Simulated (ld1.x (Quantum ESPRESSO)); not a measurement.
# Sn: related potentials compared, part 3 of 4

One potential is built and tested. Then a few of its settings are changed, to learn what that costs or gains.

ld1.x (Quantum ESPRESSO) 7.5; first potential BLYP, fully relativistic. Step numbers count through all parts.

## Step 5: Changed: functional PBEsol; local potential all-electron potential smoothed inside 2.26 bohr …

In full, the change is: functional PBEsol; local potential all-electron potential smoothed inside 2.26 bohr (lloc = -2).

The input, Sn.in:

```
 &input
   title='Sn', zed=50., rel=2, dft='PBESOL', iswitch=3,
   config='[Kr] 4d10 5s2 5p2', rel_dist='average',
   nld=5, rlderiv=2.45, eminld=-9.0, emaxld=5.0, deld=0.04
 /
 &inputp
   pseudotype=3, lpaw=.true., tm=.true., lloc=-2, rcloc=2.26,
   nlcc=.true., new_core_ps=.true.,
   which_augfun='BESSEL', rmatch_augfun=1.35,
   file_pseudopw='Sn.UPF', file_wfcaegen='ae.wfc', file_wfcncgen='nc.wfc', file_beta='beta', file_chi='chi', file_wfcusgen='us.wfc'
 /
6
5S  1  0   2.00   0.00  1.45  2.00  0.0
5S  1  0   0.00   2.40  1.45  2.00  0.0
4P  2  1   6.00   0.00  1.30  1.80  0.0
5P  3  1   2.00   0.00  1.30  1.80  0.0
4D  3  2  10.00   0.00  1.20  1.35  0.0
4D  3  2   0.00   2.15  1.20  1.35  0.0
 &test
   configts(1)='4p6 4d10 5s2 5p2'
 /
```

On the command line:

```sh
ld1.x < Sn.in > Sn.out
```

The output, Sn.out (without the banner and most projector matrices):

```text
     Program LD1 v.7.5
     --------------------------- All-electron run ----------------------------

     Sn
     dirac relativistic calculation

     atomic number is 50.00
     dft =PBESOL   lsd =0 sic =0 latt =0  beta=0.20 tr2=1.0E-14
     Exchange-correlation= PBESOL
                           (   1   4  10   8   0   0   0)
     mesh =1243 r(mesh) = 100.78374 a.u. xmin = -7.00 dx = 0.01250
     1 Ry =  13.60569312 eV, c = 137.03599908

     n l j   nl                  e(Ry)          e(Ha)          e(eV)
     Spin orbit split results
     1 0 0.5 1S 1( 2.00)     -2129.9837     -1064.9918    -28979.9040
     2 0 0.5 2S 1( 2.00)      -321.4734      -160.7367     -4373.8682
     2 1 0.5 2P 1( 2.00)      -300.3226      -150.1613     -4086.0969
     2 1 1.5 2P 1( 4.00)      -283.3847      -141.6924     -3855.6453
     3 0 0.5 3S 1( 2.00)       -62.0201       -31.0100      -843.8263
     3 1 0.5 3P 1( 2.00)       -53.4283       -26.7141      -726.9287
     3 1 1.5 3P 1( 4.00)       -50.3356       -25.1678      -684.8501
     4 0 0.5 4S 1( 2.00)        -9.8222        -4.9111      -133.6384
     4 1 0.5 4P 1( 2.00)        -6.9646        -3.4823       -94.7580
     4 1 1.5 4P 1( 4.00)        -6.4062        -3.2031       -87.1614
     3 2 1.5 3D 1( 4.00)       -35.1386       -17.5693      -478.0847
     3 2 2.5 3D 1( 6.00)       -34.4999       -17.2500      -469.3955
     4 2 1.5 4D 1( 4.00)        -1.9402        -0.9701       -26.3984
     4 2 2.5 4D 1( 6.00)        -1.8636        -0.9318       -25.3550
     5 0 0.5 5S 1( 2.00)        -0.7781        -0.3891       -10.5869
     5 1 0.5 5P 1( 0.67)        -0.2955        -0.1478        -4.0210
     5 1 1.5 5P 1( 1.33)        -0.2622        -0.1311        -3.5681
     Averaged results
     1 0     1S 1( 2.00)     -2129.9837     -1064.9918    -28979.9040
     2 0     2S 1( 2.00)      -321.4734      -160.7367     -4373.8682
     2 1     2P 1( 6.00)      -289.0307      -144.5153     -3932.4625
     3 0     3S 1( 2.00)       -62.0201       -31.0100      -843.8263
     3 1     3P 1( 6.00)       -51.3665       -25.6832      -698.8763
     4 0     4S 1( 2.00)        -9.8222        -4.9111      -133.6384
     4 1     4P 1( 6.00)        -6.5924        -3.2962       -89.6936
     3 2     3D 1(10.00)       -34.7554       -17.3777      -472.8711
     4 2     4D 1(10.00)        -1.8942        -0.9471       -25.7723
     5 0     5S 1( 2.00)        -0.7781        -0.3891       -10.5869
     5 1     5P 1( 2.00)        -0.2733        -0.1367        -3.7191

     final scf error:  8.2E-15 reached in  30 iterations

     Etot =  -12352.504411 Ry,   -6176.252205 Ha, -168064.384312 eV

     Ekin =   13006.216303 Ry,    6503.108151 Ha,  176958.587703 eV
     Encl =  -29991.455473 Ry,  -14995.727736 Ha, -408054.539477 eV
     Eh   =    4957.606000 Ry,    2478.803000 Ha,   67451.665860 eV
     Exc  =    -324.871240 Ry,    -162.435620 Ha,   -4420.098398 eV

     normalization and overlap integrals

     s(1S/1S) =  1.000000  <r> =   0.0291  <r2> =    0.0011  r(max) =   0.0188
     s(2S/2S) =  1.000000  <r> =   0.1252  <r2> =    0.0185  r(max) =   0.1068
     s(2P/2P) =  1.000000  <r> =   0.1058  <r2> =    0.0138  r(max) =   0.0821
     s(2P/2P) =  1.000000  <r> =   0.1112  <r2> =    0.0151  r(max) =   0.0863
     s(3S/3S) =  1.000000  <r> =   0.3393  <r2> =    0.1318  r(max) =   0.3090
     s(3P/3P) =  1.000000  <r> =   0.3300  <r2> =    0.1266  r(max) =   0.2939
     s(3P/3P) =  1.000000  <r> =   0.3413  <r2> =    0.1352  r(max) =   0.3051
     s(4S/4S) =  1.000000  <r> =   0.8186  <r2> =    0.7587  r(max) =   0.7412
     s(4P/4P) =  1.000000  <r> =   0.8657  <r2> =    0.8569  r(max) =   0.7695
     s(4P/4P) =  1.000000  <r> =   0.8956  <r2> =    0.9174  r(max) =   0.7989
     s(3D/3D) =  1.000000  <r> =   0.3126  <r2> =    0.1161  r(max) =   0.2498
     s(3D/3D) =  1.000000  <r> =   0.3162  <r2> =    0.1186  r(max) =   0.2530
     s(4D/4D) =  1.000000  <r> =   1.0915  <r2> =    1.4185  r(max) =   0.8829
     s(4D/4D) =  1.000000  <r> =   1.1064  <r2> =    1.4586  r(max) =   0.8940
     s(5S/5S) =  1.000000  <r> =   2.3935  <r2> =    6.5497  r(max) =   2.0147
     s(5P/5P) =  1.000000  <r> =   3.1247  <r2> =   11.4353  r(max) =   2.4917
     s(5P/5P) =  1.000000  <r> =   3.2798  <r2> =   12.6143  r(max) =   2.5869

     ------------------------ End of All-electron run ------------------------

     --------------------- Generating PAW atomic setup --------------------

      Generating local potential from pseudized AE potential:
      Matching radius rcloc =   2.2600
      Enforcing V''(0)=0 (lloc=-2)

      Local pseudo, rcloc= 2.255 Estimated cut-off energy=     6.29 Ry

      Computing core charge for nlcc:

       r > 0.54 : true rho core
      Core charge pseudized with two Bessel functions
      Integrated core pseudo-charge :  18.15

     Fully relativistic calculation: |psi|^2

     Wfc 5S LC norm =  0.99992820 SC norm =  0.00006836 missing  0.00000344
     Speed at rcutus      0.786 a.u.,  v/c =  0.005738,  (v/c)^2 =  0.00003293

     Wfc 4P LC norm =  0.99950341 SC norm =  0.00049658 missing  0.00000001
     Speed at rcutus      0.439 a.u.,  v/c =  0.003204,  (v/c)^2 = -0.00001027

     Wfc 4P LC norm =  0.99953086 SC norm =  0.00046911 missing  0.00000002
     Speed at rcutus      0.467 a.u.,  v/c =  0.003410,  (v/c)^2 = -0.00001163

     Wfc 5P LC norm =  0.99995917 SC norm =  0.00004058 missing  0.00000025
     Speed at rcutus      0.749 a.u.,  v/c =  0.005465,  (v/c)^2 =  0.00002987

     Wfc 5P LC norm =  0.99996312 SC norm =  0.00003127 missing  0.00000561
     Speed at rcutus      0.692 a.u.,  v/c =  0.005053,  (v/c)^2 =  0.00002553

     Wfc 4D LC norm =  0.99967789 SC norm =  0.00032206 missing  0.00000005
     Speed at rcutus      1.401 a.u.,  v/c =  0.010225,  (v/c)^2 =  0.00010456

     Wfc 4D LC norm =  0.99968530 SC norm =  0.00031413 missing  0.00000058
     Speed at rcutus      1.431 a.u.,  v/c =  0.010442,  (v/c)^2 =  0.00010903
      Wfc-us  5S rcutus= 1.990  Estimated cut-off energy=    11.17 Ry
      Wfc-us  5S rcutus= 1.990  Estimated cut-off energy=    16.97 Ry
      Wfc-us  4P rcutus= 1.800  Estimated cut-off energy=    27.74 Ry
      Wfc-us  4P rcutus= 1.800  Estimated cut-off energy=    27.56 Ry
      Wfc-us  5P rcutus= 1.800  Estimated cut-off energy=    21.39 Ry
      Wfc-us  5P rcutus= 1.800  Estimated cut-off energy=    21.10 Ry
      Wfc-us  4D rcutus= 1.334  Estimated cut-off energy=    65.63 Ry
      Wfc-us  4D rcutus= 1.334  Estimated cut-off energy=    65.53 Ry
      Wfc-us  4D rcutus= 1.334  Estimated cut-off energy=   102.83 Ry
      Wfc-us  4D rcutus= 1.334  Estimated cut-off energy=   101.03 Ry

     Required augmentation: BESSEL   radius:    1.350000
     Suggested rho cutoff for augmentation:  54.44 Ry

     Estimated PAW energy = -622.637188 Ryd

     The PAW screened D coefficients
     0.60301     0.67421     0.00000     0.00000     0.00000     0.00000
     0.00000     0.00000     0.00000     0.00000
     0.67421     0.77183     0.00000     0.00000     0.00000     0.00000
     0.00000     0.00000     0.00000     0.00000
     0.00000     0.00000    -7.73426     0.00000    -0.48332     0.00000
     0.00000     0.00000     0.00000     0.00000
     0.00000     0.00000     0.00000    -7.23562     0.00000    -0.52778
     0.00000     0.00000     0.00000     0.00000
     0.00000     0.00000    -0.48332     0.00000     0.09235     0.00000
     0.00000     0.00000     0.00000     0.00000
     0.00000     0.00000     0.00000    -0.52778     0.00000     0.06783
     0.00000     0.00000     0.00000     0.00000
     0.00000     0.00000     0.00000     0.00000     0.00000     0.00000
    -7.10044     0.00000    -4.68621     0.00000
     0.00000     0.00000     0.00000     0.00000     0.00000     0.00000
     0.00000    -6.96010     0.00000    -4.54654
     0.00000     0.00000     0.00000     0.00000     0.00000     0.00000
    -4.68621     0.00000    -4.26569     0.00000
     0.00000     0.00000     0.00000     0.00000     0.00000     0.00000
     0.00000    -4.54654     0.00000    -3.96700

     The PAW descreened D coefficients (US)
    -0.19822    -0.21183     0.00000     0.00000     0.00000     0.00000
     0.00000     0.00000     0.00000     0.00000
    -0.21183    -0.20661     0.00000     0.00000     0.00000     0.00000
     0.00000     0.00000     0.00000     0.00000
     0.00000     0.00000    -5.04161     0.00000     0.21432     0.00000
     0.00000     0.00000     0.00000     0.00000
     0.00000     0.00000     0.00000    -4.70996     0.00000     0.15709
     0.00000     0.00000     0.00000     0.00000
     0.00000     0.00000     0.21432     0.00000     0.06424     0.00000
     0.00000     0.00000     0.00000     0.00000
     0.00000     0.00000     0.00000     0.15709     0.00000     0.08005
     0.00000     0.00000     0.00000     0.00000
     0.00000     0.00000     0.00000     0.00000     0.00000     0.00000
    -6.72814     0.00000    -4.53302     0.00000
     0.00000     0.00000     0.00000     0.00000     0.00000     0.00000
     0.00000    -6.61637     0.00000    -4.38592
     0.00000     0.00000     0.00000     0.00000     0.00000     0.00000
    -4.53302     0.00000    -4.23831     0.00000
     0.00000     0.00000     0.00000     0.00000     0.00000     0.00000
     0.00000    -4.38592     0.00000    -3.91476

     ------------------- End of pseudopotential generation -------------------

     [... the all-electron block is printed once more ...]


     Computing logarithmic derivative in   2.44549
     Computing logarithmic derivative in   2.44549
     Computing the partial wave expansion
     R is outside the sphere for l=    0 j= 0.50
     R is outside the sphere for l=    0 j= 0.50
     R is outside the sphere for l=    1 j= 0.50
     R is outside the sphere for l=    1 j= 0.50
     R is outside the sphere for l=    1 j= 1.50
     R is outside the sphere for l=    1 j= 1.50
     R is outside the sphere for l=    2 j= 1.50
     R is outside the sphere for l=    2 j= 1.50
     R is outside the sphere for l=    2 j= 2.50
     R is outside the sphere for l=    2 j= 2.50

     ---------------------- Testing the pseudopotential ----------------------

     Sn
     dirac relativistic calculation

     atomic number is 50.00   valence charge is 20.00
     dft = SLA  PW   PSX  PSC   lsd =0 sic =0 latt =0  beta=0.20 tr2=1.0E-14
     mesh =1243 r(mesh) = 100.78374 xmin = -7.00 dx = 0.01250

     n l  j  nl             e AE (Ry)       e PS (Ry)    De AE-PS (Ry)
     2 1 0.5 4P   1( 2.00)       -6.96458       -6.96458        0.00000
     2 1 1.5 4P   1( 4.00)       -6.40625       -6.40625        0.00000
     3 2 1.5 4D   1( 4.00)       -1.94025       -1.94025        0.00000
     3 2 2.5 4D   1( 6.00)       -1.86355       -1.86356        0.00000
     1 0 0.5 5S   1( 2.00)       -0.77812       -0.77812        0.00000
     3 1 0.5 5P   1( 0.67)       -0.29554       -0.29554       -0.00000
     3 1 1.5 5P   1( 1.33)       -0.26225       -0.26225        0.00000

     eps = 4.2E-15  iter =  3

     Etot =  -12352.504411 Ry,   -6176.252205 Ha, -168064.384312 eV
     Etotps =  -622.637190 Ry,    -311.318595 Ha,   -8471.410531 eV

     Ekin =     478.312865 Ry,     239.156432 Ha,    6507.778052 eV
     Encl =   -1062.528755 Ry,    -531.264377 Ha,  -14456.440173 eV
     Ehrt =     286.449951 Ry,     143.224976 Ha,    3897.350133 eV
     Ecxc =    -324.871251 Ry,    -162.435625 Ha,   -4420.098542 eV
     (Ecc =     -84.427878 Ry,     -42.213939 Ha,   -1148.699799 eV)

     ---------------------- End of pseudopotential test ----------------------
```

It took 2.3 s on 1 thread, shared host. (Generation and the later configuration tests together.)

The new file went through the configuration test as well (its log is not shown).

The input, Sn.test.in:

```
 &input
   title='Sn', zed=50., rel=2, dft='PBESOL', iswitch=2,
   config='[Kr] 4d10 5s2 5p2', rel_dist='average'
 /
 &test
   file_pseudo='Sn.UPF', nconf=8,
   configts(1)='4p6 4d10 5s2 5p2',
   configts(2)='4p6 4d10 5s2 5p1',
   configts(3)='4p6 4d10 5s2 5p0',
   configts(4)='4p6 4d10 5s1 5p0',
   configts(5)='4p5 4d10 5s2 5p2',
   configts(6)='4p6 4d9 5s2 5p2',
   configts(7)='4p6 4d10 5s0 5p4',
   configts(8)='4p6 4d10 5s0 5p0'
 /
```

1 test gave no usable energy difference (4p5 4d10 5s2 5p2).

The tests as a table, with energies relative to 4p6 4d10 5s2 5p2. A star marks tests that logged a warning.

| valence configuration | charge | ΔE all-electron (eV) | error AE − PS (meV) |
| --- | --- | --- | --- |
| 4p6 4d10 5s2 5p1 | +1 | 6.911 | 0.0 |
| 4p6 4d10 5s2 5p0 | +2 | 20.901 | +0.2 |
| 4p6 4d10 5s1 5p0 * | +3 | 51.914 | -0.2 |
| 4p6 4d9 5s2 5p2 | +1 | 32.635 | -16 |
| 4p6 4d10 5s0 5p4 | 0 | 14.207 | +0.7 |
| 4p6 4d10 5s0 5p0 | +4 | 92.957 | -1.7 |

With this change the largest error in the tests that it solved is -16 meV (4p6 4d9 5s2 5p2).

[end of part 3 of 4]
